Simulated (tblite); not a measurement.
# CH2F3Sn (SMILES F[C](F)(F)[SnH2]) at IPEA1-xTB

What is the electronic atomisation energy of CH2F3Sn at IPEA1-xTB? 

The calculation is run with tblite 0.8.0.

12 further runs of the same task are left out: 12 set aside as unsound or not needed.

## 1. The structure to begin with

The species is CH2F3Sn (7 atoms), meant as a doublet with charge 0. As SMILES, `F[C](F)(F)[SnH2]`. The shape comes from GFN2-xTB, which is rough for such elements, and wasn't checked as a minimum.

Bond lengths: F1–C2 1.339 Å, C2–F3 1.341 Å, C2–F4 1.339 Å, C2–Sn5 2.379 Å, Sn5–H6 1.803 Å, Sn5–H7 1.803 Å. Angles: F1–C2–F3 107.1°, F1–C2–F4 107.1°, F1–C2–Sn5 113.9°, F3–C2–F4 107.1°, F3–C2–Sn5 107.3°, F4–C2–Sn5 113.9°, C2–Sn5–H6 100.3°, C2–Sn5–H7 100.3°, H6–Sn5–H7 98.8°.

## 2. Energy and forces at IPEA1-xTB

File input.xyz:

```xyz
7

F      0.556420    -0.803090     1.769080
C      0.386100    -0.761940     0.441730
F     -0.761660    -1.400700     0.171060
F      1.374970    -1.480200    -0.105060
Sn     0.193560     1.440300    -0.438660
H     -1.386740     1.935400     0.275220
H     -0.362650     1.070220    -2.113380
```

File script.py:

```python
# IPEA1-xTB energy and gradient
import json
import numpy as np
from tblite.interface import Calculator
from tblite.interface import symbols_to_numbers

symbols = list(map(str, np.loadtxt("input.xyz", skiprows=2, usecols=0, dtype=str, ndmin=1)))
numbers = np.array(symbols_to_numbers(symbols))
positions = np.loadtxt("input.xyz", skiprows=2, usecols=(1, 2, 3), ndmin=2) / 0.5291772

tb = Calculator("IPEA1-xTB", numbers, positions, charge=0, uhf=1)
tb.set("verbosity", 0)
tb.set("accuracy", 0.1)
tb.add("spin-polarization", 1.0)
wfn = tb.singlepoint()

print(f"E(total): {wfn.get('energy'):.8f} Eh")
eps = np.atleast_2d(wfn.get("orbital-energies")) * 27.211386
occ = np.atleast_2d(wfn.get("orbital-occupations"))
filled = occ.sum(axis=0) if eps.shape[0] == 1 else occ[0]
homo = np.nonzero(filled > 0.5)[0].max()
print("  MO   occupation   energy/eV")
for i in range(max(0, homo - 4), min(eps.shape[1], homo + 5)):
    print(f"{i + 1:4d} {filled[i]:10.4f} {eps[0, i]:12.4f}")
mu = wfn.get("dipole") * 2.541746
print(f"|mu|: {np.linalg.norm(mu):.4f} D, components " + " ".join(f"{c:.4f}" for c in mu))
q = wfn.get("charges")
g = wfn.get("gradient")
print("atom     charge      dE/dx        dE/dy        dE/dz   (Eh/bohr)")
for i, s in enumerate(symbols):
    print(f"{s:<2}{i + 1:<3} {q[i]:9.4f} {g[i, 0]:12.7f} {g[i, 1]:12.7f} {g[i, 2]:12.7f}")
print(f"gradient norm {np.linalg.norm(g):.6f} Eh/bohr")
out = {k: np.asarray(wfn.get(k)).tolist() for k in ("energy", "gradient", "charges", "dipole", "orbital-energies", "orbital-occupations")}
out.update(symbols=symbols, positions=(positions * 0.529177210903).tolist())
json.dump(out, open("results.json", "w"))
```

Run with:

```sh
python script.py
```

What it wrote:

```text
E(total): -22.12833511 Eh
  MO   occupation   energy/eV
  12     1.0000     -15.4914
  13     1.0000     -15.4002
  14     1.0000     -13.7551
  15     1.0000     -12.9083
  16     1.0000     -11.3283
  17     0.0000      -7.0574
  18     0.0000      -5.5882
  19     0.0000      -4.4397
  20     0.0000      -3.9701
|mu|: 2.8387 D, components 0.1357 2.6839 -0.9145
atom     charge      dE/dx        dE/dy        dE/dz   (Eh/bohr)
F 1     -0.1403    0.0011725   -0.0034824    0.0000785
C 2      0.2779   -0.0024583   -0.0213894    0.0067466
F 3     -0.1271    0.0028616   -0.0035609    0.0025043
F 4     -0.1405    0.0000382   -0.0025165    0.0026059
Sn5      0.1312    0.0326254    0.0284607    0.0035885
H 6     -0.0006   -0.0250557    0.0079354    0.0107153
H 7     -0.0005   -0.0091836   -0.0054468   -0.0262390
gradient norm 0.063704 Eh/bohr
```

Run time: 0.45 s. Hardware: 1 thread of Intel Xeon at 2.50GHz (Skylake/Cascade Lake), shared host.

## 3. The C atom: a single-point energy at IPEA1-xTB

File calc.py:

```python
"""IPEA1-xTB single point"""
import json
import numpy as np
from tblite.interface import Calculator
from tblite.interface import symbols_to_numbers

geometry = """
C      0.000000     0.000000     0.000000
"""
lines = [l.split() for l in geometry.strip().splitlines()]
symbols = [l[0] for l in lines]
numbers = np.array(symbols_to_numbers(symbols))
positions = np.array([l[1:4] for l in lines], float) / 0.529177210903

xtb = Calculator("IPEA1-xTB", numbers, positions, charge=0, uhf=2)
xtb.set("accuracy", 0.1)
xtb.add("spin-polarization", 1.0)
result = xtb.singlepoint()

print(f"Energy: {result.get('energy'):.8f} Eh")
eps = np.atleast_2d(result.get("orbital-energies")) * 27.211386
occ = np.atleast_2d(result.get("orbital-occupations"))
filled = occ.sum(axis=0) if eps.shape[0] == 1 else occ[0]
homo = np.nonzero(filled > 0.5)[0].max()
print(f"HOMO {eps[0, homo]:.4f} eV")
if homo + 1 < eps.shape[1]:
    print(f"LUMO {eps[0, homo + 1]:.4f} eV, gap {eps[0, homo + 1] - eps[0, homo]:.4f} eV")
mu = result.get("dipole") * 2.541746
print(f"|mu|: {np.linalg.norm(mu):.4f} D, components " + " ".join(f"{c:.4f}" for c in mu))
q = result.get("charges")
print("Charges:", " ".join(f"{s}{i + 1}={c:+.4f}" for i, (s, c) in enumerate(zip(symbols, q))))
out = {k: np.asarray(result.get(k)).tolist() for k in ("energy", "gradient", "charges", "dipole", "orbital-energies", "orbital-occupations")}
out.update(symbols=symbols, positions=(positions * 0.529177210903).tolist())
json.dump(out, open("results.json", "w"))
```

Run the same way, it converges to -1.93940 Eh (log not shown).

## 4. The F atom: the energy at IPEA1-xTB

File geom.xyz:

```xyz
1
start geometry
F      0.000000     0.000000     0.000000
```

File calc.py:

```python
"""IPEA1-xTB single point"""
import json
import numpy as np
from tblite.interface import Calculator
from tblite.interface import symbols_to_numbers

symbols = list(map(str, np.loadtxt("geom.xyz", skiprows=2, usecols=0, dtype=str, ndmin=1)))
numbers = np.array(symbols_to_numbers(symbols))
positions = np.loadtxt("geom.xyz", skiprows=2, usecols=(1, 2, 3), ndmin=2) / 0.52917721

tb = Calculator("IPEA1-xTB", numbers, positions, charge=0, uhf=1)
tb.set("accuracy", 0.1)
tb.add("spin-polarization", 1.0)
wfn = tb.singlepoint()

print(f"total energy: {wfn.get('energy') * 27.211386:.8f} eV")
eps = np.atleast_2d(wfn.get("orbital-energies")) * 27.211386
occ = np.atleast_2d(wfn.get("orbital-occupations"))
filled = occ.sum(axis=0) if eps.shape[0] == 1 else occ[0]
homo = np.nonzero(filled > 0.5)[0].max()
print("  MO   occupation   energy/eV")
for i in range(max(0, homo - 4), min(eps.shape[1], homo + 5)):
    print(f"{i + 1:4d} {filled[i]:10.4f} {eps[0, i]:12.4f}")
mu = wfn.get("dipole") * 2.541746
print(f"|mu|: {np.linalg.norm(mu):.4f} D, components " + " ".join(f"{c:.4f}" for c in mu))
q = wfn.get("charges")
print("Charges:", " ".join(f"{s}{i + 1}={c:+.4f}" for i, (s, c) in enumerate(zip(symbols, q))))
out = {k: np.asarray(wfn.get(k)).tolist() for k in ("energy", "gradient", "charges", "dipole", "orbital-energies", "orbital-occupations")}
out.update(symbols=symbols, positions=(positions * 0.529177210903).tolist())
json.dump(out, open("results.json", "w"))
```

Run the same way, it converges to -5.24724 Eh (log not shown).

## 5. The H atom: a single-point energy at IPEA1-xTB

File geom.xyz:

```xyz
1

H      0.000000     0.000000     0.000000
```

File script.py:

```python
"""IPEA1-xTB single point"""
import json
import numpy as np
from tblite.interface import Calculator
from tblite.interface import symbols_to_numbers

symbols = list(map(str, np.loadtxt("geom.xyz", skiprows=2, usecols=0, dtype=str, ndmin=1)))
numbers = np.array(symbols_to_numbers(symbols))
positions = np.loadtxt("geom.xyz", skiprows=2, usecols=(1, 2, 3), ndmin=2) / 0.52917721

tb = Calculator("IPEA1-xTB", numbers, positions, charge=0, uhf=1)
tb.set("accuracy", 0.1)
tb.add("spin-polarization", 1.0)
result = tb.singlepoint()

print(f"E(total): {result.get('energy') * 27.211386:.8f} eV")
eps = np.atleast_2d(result.get("orbital-energies")) * 27.211386
occ = np.atleast_2d(result.get("orbital-occupations"))
filled = occ.sum(axis=0) if eps.shape[0] == 1 else occ[0]
homo = np.nonzero(filled > 0.5)[0].max()
print("  MO   occupation   energy/eV")
for i in range(max(0, homo - 4), min(eps.shape[1], homo + 5)):
    print(f"{i + 1:4d} {filled[i]:10.4f} {eps[0, i]:12.4f}")
mu = result.get("dipole") * 2.541746
print(f"|mu|: {np.linalg.norm(mu):.4f} D, components " + " ".join(f"{c:.4f}" for c in mu))
q = result.get("charges")
print("Charges:", " ".join(f"{s}{i + 1}={c:+.4f}" for i, (s, c) in enumerate(zip(symbols, q))))
out = {k: np.asarray(result.get(k)).tolist() for k in ("energy", "gradient", "charges", "dipole", "orbital-energies", "orbital-occupations")}
out.update(symbols=symbols, positions=(positions * 0.529177210903).tolist())
json.dump(out, open("results.json", "w"))
```

Run with:

```sh
python script.py
```

What it wrote:

```text
------------------------------------------------------------
  cycle        total energy    energy error   density error
------------------------------------------------------------
      1    -0.4224867167172  -4.2248672E-01   5.0000000E-01
      2    -0.4224867167172   0.0000000E+00   3.0000000E-01
      3    -0.4224867167172   0.0000000E+00   1.7998200E-05
      4    -0.4224867167172   0.0000000E+00   1.4044321E-14
------------------------------------------------------------

 total:                                   0.001 sec
E(total): -11.49644913 eV
  MO   occupation   energy/eV
   1     1.0000     -12.4710
   2     0.0000      -5.5092
|mu|: 0.0000 D, components 0.0000 0.0000 0.0000
Charges: H1=-0.0000
```

Run time: 0.39 s. Hardware: 1 thread of Intel Xeon at 2.50GHz (Skylake/Cascade Lake), shared host.

## 6. The Sn atom: the energy at IPEA1-xTB

File calc.py:

```python
# IPEA1-xTB single point
import json
import numpy as np
from tblite.interface import Calculator

symbols = ["Sn"]
numbers = np.array([50])
positions = np.array([  # bohr
    [0.000000, 0.000000, 0.000000],
])

calc = Calculator("IPEA1-xTB", numbers, positions, charge=0, uhf=2)
calc.set("accuracy", 0.1)
calc.add("spin-polarization", 1.0)
sp = calc.singlepoint()

print(f"E(total): {sp.get('energy'):.8f} Eh")
eps = np.atleast_2d(sp.get("orbital-energies")) * 27.211386
occ = np.atleast_2d(sp.get("orbital-occupations"))
filled = occ.sum(axis=0) if eps.shape[0] == 1 else occ[0]
homo = np.nonzero(filled > 0.5)[0].max()
print(f"HOMO {eps[0, homo]:.4f} eV")
if homo + 1 < eps.shape[1]:
    print(f"LUMO {eps[0, homo + 1]:.4f} eV, gap {eps[0, homo + 1] - eps[0, homo]:.4f} eV")
mu = sp.get("dipole") * 2.541746
print(f"Dipole moment: {np.linalg.norm(mu):.4f} D, components " + " ".join(f"{c:.4f}" for c in mu))
q = sp.get("charges")
print("Charges:", " ".join(f"{s}{i + 1}={c:+.4f}" for i, (s, c) in enumerate(zip(symbols, q))))
out = {k: np.asarray(sp.get(k)).tolist() for k in ("energy", "gradient", "charges", "dipole", "orbital-energies", "orbital-occupations")}
out.update(symbols=symbols, positions=(positions * 0.529177210903).tolist())
json.dump(out, open("results.json", "w"))
```

Run with:

```sh
python calc.py
```

What it wrote:

```text
------------------------------------------------------------
  cycle        total energy    energy error   density error
------------------------------------------------------------
      1     -2.233299450689  -2.2332995E+00   8.1649658E-01
      2     -2.233299450689   0.0000000E+00   4.8989795E-01
      3     -2.233299450689   0.0000000E+00   2.9390938E-05
      4     -2.233299450689   0.0000000E+00   9.1374525E-14
------------------------------------------------------------

 total:                                   0.001 sec
E(total): -2.23329945 Eh
HOMO -8.4367 eV
LUMO -3.8008 eV, gap 4.6358 eV
Dipole moment: 0.0000 D, components 0.0000 0.0000 0.0000
Charges: Sn1=+0.0000
```

Run time: 0.32 s. Hardware: 1 thread of Intel Xeon at 2.50GHz (Skylake/Cascade Lake), shared host.

## 7. What came out

Level: IPEA1-xTB.

| quantity | value |
| --- | --- |
| molecule: total energy | -22.12834 Eh |
| molecule: dipole moment | 2.84 D |
| molecule: HOMO energy (as the program lists it) | -11.33 eV |
| molecule: LUMO energy (as the program lists it) | -7.06 eV |
| molecule: largest force on an atom | 2.234 eV/Å |
| C atom: total energy | -1.93940 Eh |
| C atom: dipole moment | 0.00 D |
| C atom: HOMO energy (as the program lists it) | -11.01 eV |
| C atom: LUMO energy (as the program lists it) | -4.73 eV |
| C atom: largest force on an atom | 0.000 eV/Å |
| F atom: total energy | -5.24724 Eh |
| F atom: dipole moment | 0.00 D |
| F atom: HOMO energy (as the program lists it) | -18.25 eV |
| F atom: LUMO energy (as the program lists it) | -6.97 eV |
| F atom: largest force on an atom | 0.000 eV/Å |
| H atom: total energy | -0.42249 Eh |
| H atom: dipole moment | 0.00 D |
| H atom: HOMO energy (as the program lists it) | -12.47 eV |
| H atom: largest force on an atom | 0.000 eV/Å |
| Sn atom: total energy | -2.23330 Eh |
| Sn atom: dipole moment | 0.00 D |
| Sn atom: HOMO energy (as the program lists it) | -8.44 eV |
| Sn atom: LUMO energy (as the program lists it) | -3.80 eV |
| Sn atom: largest force on an atom | 0.000 eV/Å |
| electronic atomisation energy | 37.251 eV |

In words: Taking the molecule apart into free atoms costs 37.25 eV (859 kcal/mol), before zero-point energy and without spin-orbit coupling. The largest force (molecule) is 2.23 eV/Å: the shape isn't a stationary point for this species at this level. Tight-binding and semi-empirical models aren't fitted to free atoms, so this value can be far from the true one. Mulliken charges (molecule) run from -0.14 on F4 to +0.28 on C2.
